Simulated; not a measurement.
# ClH4OSi2: single point in a Gaussian basis

A script is to give a single point in a Gaussian basis; the system is ClH4OSi2. SMILES: [SiH3]O[SiH]Cl.

Computed with an electronic-structure code, driven from Python. Level of theory: Hartree-Fock/6-31G.

### 1 The system

Bond lengths: Si1–O2 1.605 Å, O2–Si3 1.639 Å, Si3–Cl4 2.045 Å, Si1–H5 1.492 Å, Si1–H6 1.470 Å, Si1–H7 1.527 Å, Si3–H8 1.552 Å. Angles: Si1–O2–Si3 138.6°, O2–Si1–H5 110.9°, O2–Si1–H6 113.9°, O2–Si1–H7 108.5°, H5–Si1–H6 110.8°, H5–Si1–H7 106.6°, H6–Si1–H7 105.8°, O2–Si3–Cl4 107.5°, O2–Si3–H8 109.3°, Cl4–Si3–H8 103.7°.

No structure file is read: the coordinates are typed or built in the script.

### 2 The script

File clh4osi2_energy.py:

```python
"""Single point of ClH4OSi2."""

from pathlib import Path

import dft as az

GEOMETRY = """
Si   -0.86070    0.74770    0.66950
O    -0.22250   -0.48730   -0.13190
Si    0.97710   -0.76250   -1.21500
Cl    1.17440   -2.78840   -1.41520
H    -2.06650    0.31920    1.43660
H     0.09290    1.44570    1.54350
H    -1.33570    1.78920   -0.34160
H     2.33300   -0.32070   -0.60160
"""

clh4osi2 = az.Crystal.molecule()
for line in GEOMETRY.strip().splitlines():
    symbol, *xyz = line.split()
    clh4osi2 = clh4osi2.atom(symbol, [float(v) for v in xyz])

model = (
    clh4osi2.calculation()
    .basis(gaussian="6-31G")
    .functional("hf")
    .spin("collinear", total=1)
    .scf(lower_state_search="standard")
    .orbitals()
)
out = model.run(threads=1, pin="off", runs_dir="runs")
summary = out.report

print(f"E = {summary['free_energy_ev']:.6f} eV = {summary['free_energy_ev'] / 27.211386246:.7f} Ha")
print("converged:", summary["converged"], " doubts:", summary["published_state_doubts"] or "none")

state = summary["mean_field"]["state"]
print(f"mean field: {state['energy']['hartree']:.7f} Ha, <S^2> = {abs(state['spin_squared']):.4f}, stability: {state.get('stability', {}).get('kind')}")

lines = Path(summary["orbitals_path"]).read_text().splitlines()
field_of = lambda key: [line.split("=")[1].strip() for line in lines if line.startswith(key)]
orbitals = [(27.211386 * float(e), s, float(n)) for e, s, n in zip(field_of("Ene="), field_of("Spin="), field_of("Occup="))]
homo = max(e for e, _, n in orbitals if n > 0.5)
lumo = min(e for e, _, n in orbitals if n < 0.5)
print(f"HOMO {homo:.3f} eV, LUMO {lumo:.3f} eV, gap {lumo - homo:.3f} eV")
```

### 3 The input behind the calls

The package turns the script's settings into the engine's input:

```yaml
crystal:
  periodic: [false, false, false]
  atoms:
    - { symbol: Si, position_ang: [-0.8607, 0.7477, 0.6695] }
    - { symbol: O, position_ang: [-0.2225, -0.4873, -0.1319] }
    - { symbol: Si, position_ang: [0.9771, -0.7625, -1.215] }
    - { symbol: Cl, position_ang: [1.1744, -2.7884, -1.4152] }
    - { symbol: H, position_ang: [-2.0665, 0.3192, 1.4366] }
    - { symbol: H, position_ang: [0.0929, 1.4457, 1.5435] }
    - { symbol: H, position_ang: [-1.3357, 1.7892, -0.3416] }
    - { symbol: H, position_ang: [2.333, -0.3207, -0.6016] }
basis:
  gaussian:
    orbitals: "6-31G"
hamiltonian:
  xc: hf
magnetization:
  spin_polarized: true
  initial_magnetization: 1.0
scf:
  lower_state_search: standard
output:
  orbitals: {}
```

### 4 Running it

Command:

```console
$ python clh4osi2_energy.py
```

Output:

```text
E = -30324.945292 eV = -1114.4211845 Ha
converged: True  doubts: none
mean field: -1114.4211845 Ha, <S^2> = 0.7539, stability: minimum
HOMO -9.851 eV, LUMO 0.217 eV, gap 10.068 eV
```

Run time: 1.2 s. Hardware: 1 thread of Arm Neoverse V1, shared host; peak memory 0.18 GiB.

Lines on the test bed's own set-up are left out of the output.

A comment line of the script is reworded here; the code is as run.

### 5 Size and end state of the run

From the engine's report, whether the script printed it or not:

```tsv
item	value
SCF cycles in all	11
orbitals	56
total energy (eV)	-30324.94529
```

### 6 The molecule's orbitals and density

Orbitals, density, ELF and potential are computed afterwards from the orbital file.

Frontier orbitals at Hartree-Fock/6-31G (alpha spin), with the share of their density that lies nearest to each atom:

```tsv
orbital	energy (eV)	lies on
HOMO	-9.85	Si3 53 %; Cl4 20 %; H8 15 %
LUMO	2.80	Si3 29 %; H8 18 %; O2 13 %
```

ELF in a plane through or near 4 of the atoms.

Ten even steps from '0' (0.00) to '9' (1.00):
```
0000000000000000000000000000
0000000000000000000000000000
0000000012100000000000000000
0000002699960000122000000000
0000006999993002677400000000
0000007999994003888510000000
0000005999992004898620000000
0000001599971004888510000000
0001100165432323235300000000
0014553331216761460310000000
0036888761047572771421000000
0037863485167274106875200000
0037827375148873389998500000
0026863585015751189999600000
0013788885002310089999300000
0002578874000100079997100000
0000245542000000025530000000
0000011110000000000000000000
0000000000000000000000000000
0000000000000000000000000000
```
The map spans 11.5 Å across and 8.1 Å up, centred on the molecule. Atoms in the plane (x, y in Å): Si1 (1.3, -0.1), O2 (-0.2, -0.5), Cl4 (-3.1, -1.1), H8 (-1.9, 1.5).

On the surface of density 0.002 e/bohr³ the electrostatic potential runs from -1.32 V near O2 to 2.32 V near Si3.

The spin density lies nearest to Si3 69 %; H8 14 %; Cl4 8 %; O2 8 %.

### 7 Summary of results

```
                           quantity           value
                       total energy  -30324.9453 eV
<S²> of the mean field (pure state)    0.754 (0.75)
```

What this shows: The run converged in 11 cycles with 56 orbitals. Reading the output:
- The geometry is a force-field or estimated start, not a minimum of this method, and the basis set is short of its limit.
- The species is open-shell (spin multiplicity 2).
- Levels such as HOMO and LUMO are orbital energies: in Hartree-Fock the gap is too wide and the LUMO hangs on the basis.
